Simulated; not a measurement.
# Alloy of AlN and BN (3 of 48 Al sites exchanged), 96 atoms

Wanted: the relaxed alloy cell and its gap (PBEsol and HSE06).

Method: density functional theory, PAW datasets, plane waves.

## 1. The system as built

96 atoms (45 Al, 3 B, 48 N); a = 9.238 Å, b = 10.668 Å, c = 9.873 Å, α = 90.00°, β = 90.00°, γ = 90.00°. All atoms were shaken off their sites by about 0.02 Å along each axis.

Plan of the steps: (2) PBEsol cell relaxation at the single k point (¼, ¼, ¼), on 1 × NVIDIA H100 80GB HBM3 with 2 threads of AMD EPYC 7R13; (3) HSE06 single point at the Γ point alone, on 1 × NVIDIA H100 80GB HBM3 with 2 threads of AMD EPYC 7R13.

## 2. Relaxing cell and atoms with PBEsol

Contents of in.yaml:

```yaml
crystal:
  lattice:
    - [9.238341, 0.000000, 0.000000]
    - [0.000000, 10.667517, 0.000000]
    - [0.000000, 0.000000, 9.873429]
  atoms:
    - { symbol: Al, position: [0.169619, 0.087666, 0.248896] }
    - { symbol: Al, position: [0.169989, 0.080448, 0.746236] }
    - { symbol: Al, position: [0.002140, 0.329394, 0.244412] }
    - { symbol: Al, position: [0.001109, 0.332378, 0.748201] }
    - { symbol: Al, position: [0.501139, 0.082203, 0.246766] }
    - { symbol: Al, position: [0.498050, 0.085123, 0.750037] }
    - { symbol: Al, position: [0.332119, 0.335367, 0.244424] }
    - { symbol: Al, position: [0.335410, 0.331534, 0.747776] }
    - { symbol: Al, position: [0.166604, 0.581754, 0.248135] }
    - { symbol: Al, position: [0.164336, 0.585304, 0.748387] }
    - { symbol: Al, position: [0.000920, 0.835224, 0.248537] }
    - { symbol: Al, position: [0.003779, 0.832582, 0.746040] }
    - { symbol: Al, position: [0.831468, 0.082356, 0.245933] }
    - { symbol: Al, position: [0.835503, 0.083902, 0.746989] }
    - { symbol: Al, position: [0.669431, 0.332608, 0.250731] }
    - { symbol: Al, position: [0.664284, 0.331706, 0.748981] }
    - { symbol: Al, position: [0.499992, 0.583118, 0.248076] }
    - { symbol: Al, position: [0.501399, 0.584871, 0.750008] }
    - { symbol: Al, position: [0.334685, 0.832362, 0.247973] }
    - { symbol: Al, position: [0.332391, 0.830304, 0.747005] }
    - { symbol: Al, position: [0.833398, 0.585665, 0.249411] }
    - { symbol: Al, position: [0.833560, 0.583461, 0.747661] }
    - { symbol: Al, position: [0.662252, 0.833756, 0.246762] }
    - { symbol: Al, position: [0.999737, 0.170715, 0.497317] }
    - { symbol: Al, position: [0.997021, 0.167763, 0.999116] }
    - { symbol: Al, position: [0.332678, 0.167429, 0.497031] }
    - { symbol: Al, position: [0.331536, 0.165789, 0.997450] }
    - { symbol: Al, position: [0.164797, 0.418104, 0.497242] }
    - { symbol: Al, position: [0.167937, 0.413176, 0.997189] }
    - { symbol: Al, position: [0.002520, 0.668374, 0.497045] }
    - { symbol: Al, position: [0.003169, 0.667886, 0.000315] }
    - { symbol: Al, position: [0.661576, 0.169807, 0.496995] }
    - { symbol: Al, position: [0.499129, 0.416308, 0.498953] }
    - { symbol: Al, position: [0.498225, 0.417931, 0.002169] }
    - { symbol: Al, position: [0.332206, 0.666263, 0.498621] }
    - { symbol: Al, position: [0.329804, 0.665500, 0.000149] }
    - { symbol: Al, position: [0.165958, 0.916379, 0.498932] }
    - { symbol: Al, position: [0.163190, 0.917254, 0.997412] }
    - { symbol: Al, position: [0.832085, 0.416406, 0.499828] }
    - { symbol: Al, position: [0.833402, 0.418688, 0.995396] }
    - { symbol: Al, position: [0.667771, 0.664287, 0.000176] }
    - { symbol: Al, position: [0.501031, 0.915545, 0.496016] }
    - { symbol: Al, position: [0.503572, 0.917147, 0.997134] }
    - { symbol: Al, position: [0.828922, 0.917936, 0.497902] }
    - { symbol: Al, position: [0.837161, 0.917152, 0.996649] }
    - { symbol: B, position: [0.666992, 0.833110, 0.749341] }
    - { symbol: B, position: [0.670301, 0.166265, 0.001419] }
    - { symbol: B, position: [0.663401, 0.665925, 0.496525] }
    - { symbol: N, position: [0.995884, 0.167185, 0.191133] }
    - { symbol: N, position: [0.003424, 0.166726, 0.689545] }
    - { symbol: N, position: [0.333893, 0.168636, 0.187322] }
    - { symbol: N, position: [0.335437, 0.165683, 0.691186] }
    - { symbol: N, position: [0.169915, 0.414575, 0.188284] }
    - { symbol: N, position: [0.169526, 0.418262, 0.688846] }
    - { symbol: N, position: [0.998237, 0.667382, 0.187729] }
    - { symbol: N, position: [0.001677, 0.664935, 0.692863] }
    - { symbol: N, position: [0.663830, 0.168034, 0.190097] }
    - { symbol: N, position: [0.667984, 0.166443, 0.684983] }
    - { symbol: N, position: [0.498812, 0.416377, 0.187855] }
    - { symbol: N, position: [0.501069, 0.419968, 0.688669] }
    - { symbol: N, position: [0.333319, 0.672041, 0.192663] }
    - { symbol: N, position: [0.335494, 0.664595, 0.688221] }
    - { symbol: N, position: [0.166293, 0.912451, 0.191695] }
    - { symbol: N, position: [0.166803, 0.915153, 0.688762] }
    - { symbol: N, position: [0.831664, 0.417822, 0.191863] }
    - { symbol: N, position: [0.831629, 0.418481, 0.690147] }
    - { symbol: N, position: [0.668876, 0.665915, 0.191737] }
    - { symbol: N, position: [0.665478, 0.663790, 0.688789] }
    - { symbol: N, position: [0.499938, 0.916067, 0.191256] }
    - { symbol: N, position: [0.503319, 0.918399, 0.687403] }
    - { symbol: N, position: [0.834990, 0.916899, 0.190041] }
    - { symbol: N, position: [0.833902, 0.915793, 0.688016] }
    - { symbol: N, position: [0.163824, 0.083617, 0.437327] }
    - { symbol: N, position: [0.165634, 0.084313, 0.942654] }
    - { symbol: N, position: [0.997840, 0.333724, 0.437906] }
    - { symbol: N, position: [0.996574, 0.334292, 0.941105] }
    - { symbol: N, position: [0.499114, 0.081717, 0.438930] }
    - { symbol: N, position: [0.500826, 0.085780, 0.940310] }
    - { symbol: N, position: [0.331702, 0.332600, 0.439271] }
    - { symbol: N, position: [0.334446, 0.334503, 0.938979] }
    - { symbol: N, position: [0.168119, 0.584232, 0.438023] }
    - { symbol: N, position: [0.166791, 0.582727, 0.937777] }
    - { symbol: N, position: [0.999444, 0.831284, 0.439639] }
    - { symbol: N, position: [0.005962, 0.834849, 0.938560] }
    - { symbol: N, position: [0.834495, 0.085262, 0.439880] }
    - { symbol: N, position: [0.832565, 0.083829, 0.934595] }
    - { symbol: N, position: [0.667064, 0.330837, 0.440151] }
    - { symbol: N, position: [0.664888, 0.333181, 0.939036] }
    - { symbol: N, position: [0.504471, 0.583025, 0.439304] }
    - { symbol: N, position: [0.499872, 0.584224, 0.939493] }
    - { symbol: N, position: [0.335323, 0.832696, 0.440568] }
    - { symbol: N, position: [0.334287, 0.834100, 0.942179] }
    - { symbol: N, position: [0.837198, 0.580613, 0.441397] }
    - { symbol: N, position: [0.836483, 0.581882, 0.942843] }
    - { symbol: N, position: [0.664015, 0.832451, 0.438028] }
    - { symbol: N, position: [0.665892, 0.833318, 0.938935] }
  symmetry: { detect: false }
kpoints:
  mp_grid: { grid: [1, 1, 1], shift: [0.25, 0.25, 0.25] }
hamiltonian:
  xc: pbesol
scf:
  occupations: { method: fermi_dirac, width: 0.01 }
relax:
  f_tol: 0.03
  max_steps: 80
  escape_saddle: false
  adjacent_minimum: "off"
  cell: { fix: [alpha, beta, gamma] }
output:
  forces: true
  eigenvalues: true
  populations: true
```

Started as:

```bash
dft run in.yaml --threads 2 --pin off --max-ram 19000MiB --runs-dir r --events-out ev --progress --plain --backend cuda --devices 0, --max-vram 18GiB
```

Standard output:

```text
Pseudopotentials: kind: paw
Functional definition: PBEsol
  exchange = pbesol_x
  correlation = pbesol_c
Crystal: 96 atoms, lattice volume = 973.028 Å³
Basis set: ecut = 420 eV, 19025 PW (Γ), exchange–correlation on 128×144×144 points (8 copies of the dense FFT grid, shifted against one another)
Bands: 288, of which v1, the nominal top of the filled ones, is band 192 counted from 1 (191 counted from 0)
Symmetry: 1 space group operations
k-points: 1
Non-local potential: Al, projectors of the file, l = 0: 2, l = 1: 2, l = 2: 1
Non-local potential: B, projectors of the file, l = 0: 2, l = 1: 2, l = 2: 1
Non-local potential: N, projectors of the file, l = 0: 2, l = 1: 2, l = 2: 1
PAW form: soft (Blöchl's): semilocal exchange-correlation on the pseudo side does not see the compensation charge
PAW frozen core: Al, regenerated for the run's functional, and the local potential with it (the file was generated under x = pbe(κ = 0.804, μ = 0.2195149727645171), c = pbe(β = 0.06672455060314922))
PAW frozen core: B, regenerated for the run's functional, and the local potential with it (the file was generated under x = pbe(κ = 0.804, μ = 0.2195149727645171), c = pbe(β = 0.06672455060314922))
PAW frozen core: N, regenerated for the run's functional, and the local potential with it (the file was generated under x = pbe(κ = 0.804, μ = 0.2195149727645171), c = pbe(β = 0.06672455060314922))
PAW one-centre angular grid: Al, 110 points (default); XC on 64 Gauss nodes
PAW one-centre angular grid: B, 110 points (default); XC on 64 Gauss nodes
PAW one-centre angular grid: N, 110 points (default); XC on 64 Gauss nodes
Initial density: superposition of atomic densities (neutral atoms: chi_scale 0, normalization atom), corrected by the library's trained network
Initial wavefunctions: pseudopotential atomic-orbital guess
Functional: x = pbesol(κ = 0.804, μ = 0.12345679012345678), c = pbesol(β = 0.046)
SCF iter   1: F=—  HF=-42358.771919 eV  |F-HF|=—  |Δ(HF+E_count)|=         —  Δρ=1.03e-2  dr2=1.11e0  ethr=1.77e-3  ⟨swp⟩=6.0  Hψ=1312  notcnv=0  defer=38
preconditioner: auto → Resta (q_TF=auto, 2.337 Å⁻¹)  ε∞=4.2  [insulator: Δε(μ)=4.741 eV  Ē_g=13.037 eV  σ=0.010 eV  W_gap=1.00  n_scr=206 (ndim 8)  ℏωp=23.3 eV  f_vac=0.000  D(μ)=0.00/eV (n_scr^D=0)  ε∞_Penn≈4.2]
SCF iter   2: F=—  HF=-42358.474042 eV  |F-HF|=—  |Δ(HF+E_count)|=   2.98e-1  Δρ=3.22e-3  dr2=1.33e-1  ethr=2.89e-4  ⟨swp⟩=3.0  Hψ=496  notcnv=0  defer=87
[... 3 lines of SCF cycles left out ...]
SCF iter   6: F=—  HF=-42358.437832 eV  |F-HF|=—  |Δ(HF+E_count)|=   1.19e-3  Δρ=9.30e-6  dr2=7.13e-7  ethr=3.53e-9  ⟨swp⟩=2.0  Hψ=480  notcnv=0  defer=87
SCF iter   7: F=-42358.437832 eV  HF=-42358.437832 eV  |F-HF|=2.27e-8  |Δ(HF+E_count)|=   7.56e-8  Δρ=2.09e-6  dr2=5.09e-8  ethr=2.60e-11  ⟨swp⟩=13.0  Hψ=1672  notcnv=0
SCF 1 converged in 7 iterations: F = -42358.437832 eV  dr2 = 5.09e-8
relax step   1: F+E_penalty+E_count = -42358.43783215 eV  Δ(F+E_penalty+E_count) = +0.000e0 eV  max|allowed force component| = 3.553e0 eV/Å  Δτ_max = 0.0000 Å  P = +2.246 GPa  Ω = 973.028 Å³  fix = [alpha, beta, gamma]  reactions: alpha -0.028, beta -0.102, gamma -0.218 GPa/rad  (7 SCF iters, dr2 threshold 1.00e-7 eV, accepted)
[... 14 lines left out ...]
relax step   2: F+E_penalty+E_count = -42363.20319966 eV  Δ(F+E_penalty+E_count) = -4.765e0 eV  max|allowed force component| = 1.762e0 eV/Å  Δτ_max = 0.1822 Å  P = +1.209 GPa  Ω = 969.985 Å³  energy of the carried Pulay correction = +1.003e-2 eV  fix = [alpha, beta, gamma]  reactions: alpha +0.091, beta -0.053, gamma -0.147 GPa/rad  (7 SCF iters, dr2 threshold 9.60e-6 eV, accepted)
[... 5 lines left out ...]
relax step   3: F+E_penalty+E_count = -42364.50420653 eV  Δ(F+E_penalty+E_count) = -1.301e0 eV  max|allowed force component| = 2.758e-1 eV/Å  Δτ_max = 0.1220 Å  P = -0.309 GPa  Ω = 974.586 Å³  energy of the carried Pulay correction = -5.123e-3 eV  fix = [alpha, beta, gamma]  reactions: alpha +0.165, beta +0.006, gamma -0.066 GPa/rad  (7 SCF iters, dr2 threshold 9.60e-6 eV, accepted)
[... 5 lines left out ...]
relax step   4: F+E_penalty+E_count = -42364.54163635 eV  Δ(F+E_penalty+E_count) = -3.743e-2 eV  max|allowed force component| = 9.862e-2 eV/Å  Δτ_max = 0.0206 Å  P = +0.241 GPa  Ω = 971.836 Å³  energy of the carried Pulay correction = +3.925e-3 eV  fix = [alpha, beta, gamma]  reactions: alpha +0.193, beta +0.002, gamma -0.047 GPa/rad  (6 SCF iters, dr2 threshold 4.75e-6 eV, accepted)
[... 11 lines left out ...]
relax step   5: F+E_penalty+E_count = -42364.54298430 eV  Δ(F+E_penalty+E_count) = -1.348e-3 eV  max|allowed force component| = 1.116e-2 eV/Å  Δτ_max = 0.0073 Å  P = -0.002 GPa  Ω = 972.976 Å³  energy of the carried Pulay correction = +1.722e-4 eV  fix = [alpha, beta, gamma]  reactions: alpha +0.187, beta +0.004, gamma -0.040 GPa/rad  (6 SCF iters, dr2 threshold 6.08e-7 eV, accepted)
[... 9 lines left out ...]
relax step   6: F+E_penalty+E_count = -42364.54269943 eV  Δ(F+E_penalty+E_count) = +2.849e-4 eV  max|allowed force component| = 1.119e-2 eV/Å  Δτ_max = 0.0000 Å  P = +0.008 GPa  Ω = 972.976 Å³  fix = [alpha, beta, gamma]  reactions: alpha +0.188, beta +0.003, gamma -0.045 GPa/rad  stress off target by 1.72e-2 GPa on what of the cell is left free  SCF on the basis re-selected at this cell (its ener [...]
SCF converged after 5 iterations
Free energy (F): -42364.542699 eV
Harris-Foulkes:  -42364.542699 eV  (|F-HF|=8.00e-11)
Internal energy: -42364.542699 eV  (E = F + TS)
E sigma→0 (E₀):  -42364.542699 eV
Fermi energy:    9.580147 eV
--- Per-component energies (eV) ---
  E_band       = 718.630029
  E_kinetic    = 7687.034612
  E_local      = -10775.953835  (includes V_loc(G=0)·N_el)
  E_nonlocal   = 2675.182965
  E_hartree    = 3713.917458
  E_xc         = -4806.770932
  E_vxc        = -5179.802270  (∫ρ·V_xc dr)
  E_paw        = -26593.933157  (= ΣΔE_a)
  E_vpaw       = -1115.671130  (= ΣTr[D̂ρ^β])
  E_aug_tail   = 0.004505  (compensation charges beyond the density's cutoff)
  E_ewald      = -14266.278447
  E_core_change = 2.254132  (= ΣΔE_core)
  E_smearing   = -0.000000  (= −TS)
  E_closure    = 0.000000  (closes the sum)
  Σ components = -42364.542699   (vs F -42364.542699, Δ=0.00e0)
--- Forces (eV/Å), atoms counted from 1 ---
  atom   1  Al     0.00039774    -0.00101201     0.00125846
  atom   2  Al     0.00005293    -0.00104464     0.00094500
  atom   3  Al     0.00055882    -0.00111177    -0.00036542
  atom   4  Al     0.00028109    -0.00174168     0.00120794
  atom   5  Al    -0.00336935    -0.00011989    -0.00084127
  atom   6  Al    -0.00264497     0.00270971    -0.00112813
  atom   7  Al    -0.00051057    -0.00082394     0.00071233
  atom   8  Al    -0.00030678    -0.00212570     0.00089258
  atom   9  Al    -0.00062954     0.00013091    -0.00080556
  atom  10  Al     0.00038170    -0.00028611     0.00059610
  atom  11  Al     0.00110404    -0.00128439     0.00070595
  atom  12  Al     0.00061837     0.00032297     0.00157091
  atom  13  Al     0.00422693    -0.00045077    -0.00051299
  atom  14  Al     0.00319135     0.00352255    -0.00277088
  atom  15  Al     0.00013027     0.00308415    -0.00074104
  atom  16  Al     0.00080264    -0.00226861    -0.00133668
  atom  17  Al     0.00277502     0.00014616     0.00211296
  atom  18  Al     0.00357265     0.00172952     0.00057835
  atom  19  Al    -0.00095936     0.00050870    -0.00049725
  atom  20  Al    -0.00161109     0.00121049     0.00221639
  atom  21  Al    -0.00134860     0.00055119    -0.00063352
  atom  22  Al    -0.00309360     0.00131530     0.00154019
  atom  23  Al     0.00066307    -0.00333281    -0.00345480
  atom  24  Al     0.00078318    -0.00111920     0.00049919
  atom  25  Al    -0.00020525    -0.00177905    -0.00043158
  atom  26  Al    -0.00187813    -0.00013890     0.00044133
  atom  27  Al     0.00130169    -0.00072512    -0.00136132
  atom  28  Al     0.00066072    -0.00028982     0.00011402
  atom  29  Al    -0.00071704    -0.00024226     0.00091481
  atom  30  Al     0.00098489     0.00179010     0.00044426
  atom  31  Al     0.00032864    -0.00056660     0.00051636
  atom  32  Al     0.00129537    -0.00018319     0.00590935
  atom  33  Al    -0.00025900    -0.00392340    -0.00139701
  atom  34  Al    -0.00168155     0.00310052     0.00149580
  atom  35  Al     0.00047858     0.00174919    -0.00040916
  atom  36  Al     0.00017790    -0.00079082     0.00136774
  atom  37  Al     0.00016796     0.00094579    -0.00176082
  atom  38  Al     0.00034327     0.00003551     0.00022488
  atom  39  Al     0.00005371    -0.00502053     0.00077139
  atom  40  Al     0.00155635     0.00193773     0.00118260
  atom  41  Al    -0.00095957    -0.00015985    -0.00025352
  atom  42  Al    -0.00350581     0.00349387    -0.00203664
  atom  43  Al     0.00038950     0.00137720     0.00102658
  atom  44  Al     0.00336699     0.00223968    -0.00132705
  atom  45  Al    -0.00082284     0.00092131     0.00084276
  atom  46  B     -0.00046088    -0.00591624     0.00114095
  atom  47  B      0.00325025    -0.00368068    -0.00429285
  atom  48  B      0.00194005    -0.00015427     0.01118800
  atom  49  N     -0.00251239     0.00215117    -0.00026499
  atom  50  N     -0.00001621     0.00157083    -0.00132158
  atom  51  N      0.00217690     0.00245086    -0.00045330
  atom  52  N      0.00086540     0.00233261    -0.00186938
  atom  53  N      0.00007097    -0.00043273     0.00175010
  atom  54  N      0.00014709     0.00104619    -0.00128287
  atom  55  N      0.00137806    -0.00016297    -0.00046630
  atom  56  N     -0.00123144     0.00012500    -0.00076204
  atom  57  N     -0.00133991     0.00265754     0.00929418
  atom  58  N     -0.00021139     0.00040766     0.00044330
  atom  59  N      0.00078560    -0.00452732    -0.00245062
  atom  60  N      0.00170212     0.00154932     0.00073951
  atom  61  N     -0.00172560     0.00002799    -0.00068284
  atom  62  N      0.00113519     0.00002590    -0.00011543
  atom  63  N      0.00032661     0.00011452    -0.00212404
  atom  64  N      0.00043231    -0.00106666     0.00021881
  atom  65  N     -0.00129861    -0.00404819    -0.00250900
  atom  66  N     -0.00251171     0.00126733    -0.00031934
  atom  67  N     -0.00004971     0.00179584     0.00138393
  atom  68  N      0.00127412    -0.00140124    -0.01027650
  atom  69  N      0.00153098     0.00168762    -0.00034364
  atom  70  N     -0.00069149    -0.00332179     0.00057769
  atom  71  N     -0.00268227     0.00176024    -0.00014107
  atom  72  N      0.00019503    -0.00265595     0.00116415
  atom  73  N     -0.00014206     0.00057050    -0.00139389
  atom  74  N     -0.00023897     0.00172227     0.00172769
  atom  75  N      0.00073479     0.00195196    -0.00085855
  atom  76  N     -0.00053220    -0.00022176     0.00036108
  atom  77  N      0.00192506    -0.00223115    -0.00157226
  atom  78  N     -0.00038585     0.00122532    -0.00014572
  atom  79  N     -0.00007545     0.00064650    -0.00002244
  atom  80  N      0.00091175    -0.00001138     0.00031934
  atom  81  N     -0.00058251    -0.00118403    -0.00223061
  atom  82  N      0.00092365    -0.00118199    -0.00081077
  atom  83  N     -0.00193412     0.00002570     0.00025329
  atom  84  N     -0.00173200    -0.00039170    -0.00044505
  atom  85  N     -0.00200660    -0.00201678    -0.00167920
  atom  86  N     -0.00359329     0.00284368     0.00139192
  atom  87  N     -0.00000483     0.00190371    -0.00049850
  atom  88  N     -0.00103307     0.00082461    -0.00090513
  atom  89  N      0.00345268    -0.00106963     0.00178975
  atom  90  N     -0.00146036    -0.00122791    -0.00298378
  atom  91  N      0.00123354    -0.00077446     0.00068490
  atom  92  N      0.00052444    -0.00061749    -0.00160959
  atom  93  N     -0.00567999     0.00078064     0.00056822
  atom  94  N      0.00042263    -0.00100502    -0.00194396
  atom  95  N     -0.00041122     0.00296093    -0.00178741
  atom  96  N      0.00105769     0.00061320     0.00558771
  max |Σ_I F_I| component: 4.55e-5 eV/Å
--- Stress (GPa, compression-positive) ---
        0.017151       0.045368      -0.002958
        0.045368       0.000313      -0.188141
       -0.002958      -0.188134       0.006256
  P = ⅓ Tr σ = 0.0079 GPa (0.079 kbar)
--- Band table (eV) ---
  k-point 0: bands = [... 180 lower levels ..., "6.5895", "6.6261", "6.6442", "6.6715", "6.7507", "6.7677", "6.7887", "6.8391", "6.9116", "6.9790", "7.0335", "7.0970", "12.0632", "12.2402", "12.3849", "12.4411", "12.5012", "12.5671", "12.6161", "12.6844", "12.7516", "12.8291", "12.8543", "12.9435", ... 84 higher levels ...]
--- Relaxed structure (5 steps of the walk, 5 accepted, 1 SCFs on fresh bases) ---
  F+E_penalty+E_count = -42364.54269943 eV   max|allowed force component| = 1.119e-2 eV/Å   (the final SCF, on the basis selected at the relaxed cell)
  cell:  # Å, volume = 972.9757 Å³
    - [9.252881134777988, 1.3183161956142966e-113, 1.2836080837269067e-113]
    - [1.5222603742480207e-113, 10.663463198723655, 1.7409508565224857e-112]
    - [1.3718494780073248e-113, 1.611354795531514e-112, 9.861131246197797]
  atoms:
    - { symbol: Al, position: [0.1668315288340908, 0.0843736255846752, 0.248701819989518] }
    - { symbol: Al, position: [0.1668265257247177, 0.0832656878313627, 0.7488495359941233] }
[... 94 atoms left out; the next input holds them all, rounded ...]
--- Löwdin populations: 96 sites ---
  site symbol       q [e]
     0     Al      1.9159
     1     Al      1.9316
[... 94 atoms left out ...]
  spilling = 0.007862 (of n_electrons = 384.000000)
```

Run time: 17 s. Hardware: 1 × NVIDIA H100 80GB HBM3 with 2 threads of AMD EPYC 7R13, shared host; peak host memory 1.3 GiB.

Step by step (solves on a freshly chosen basis count as rows, and their energies jump a little):

| accepted step | energy change (eV) | largest force component (eV/Å) | SCF cycles | pressure (GPa) |
| --- | --- | --- | --- | --- |
| 1 | 0.000 | 3.553 | 7 | 2.25 |
| 2 | -4.765 | 1.762 | 7 | 1.21 |
| 3 | -6.066 | 0.276 | 7 | -0.31 |
| 4 | -6.104 | 0.099 | 6 | 0.24 |
| 5 | -6.105 | 0.011 | 6 | 0.00 |
| 6 | -6.105 | 0.011 | 5 | 0.01 |

Largest shifts, less the median shift:

| atom | shift (Å) | dx | dy | dz |
| --- | --- | --- | --- | --- |
| N93 | 0.289 | -0.233 | 0.153 | 0.073 |
| N68 | 0.280 | 0.009 | 0.246 | -0.134 |
| N96 | 0.272 | 0.005 | -0.039 | -0.269 |
| N86 | 0.237 | -0.185 | 0.091 | 0.116 |
| N88 | 0.230 | 0.015 | -0.215 | 0.083 |
| N57 | 0.227 | 0.024 | -0.017 | -0.225 |
| N72 | 0.225 | -0.193 | -0.082 | 0.081 |
| N89 | 0.219 | 0.152 | 0.127 | 0.093 |

|  | before | after | change |
| --- | --- | --- | --- |
| a (Å) | 9.238 | 9.253 | +0.16 % |
| b (Å) | 10.668 | 10.663 | -0.04 % |
| c (Å) | 9.873 | 9.861 | -0.12 % |
| volume (Å³/atom) | 10.136 | 10.135 | -0.01 % |

Bond lengths by pair after relaxation (within a distance cut, which drops stretched bonds):

| pair | count | mean (Å) | spread (Å) | least | most |
| --- | --- | --- | --- | --- | --- |
| Al–N | 180 | 1.891 | 0.019 | 1.850 | 1.946 |
| B–N | 12 | 1.658 | 0.027 | 1.600 | 1.703 |

Spacing of the frontier levels at the single k point (¼, ¼, ¼): 4.97 eV (7.097 to 12.063 eV).

(Part 1 of 2 ends here.)
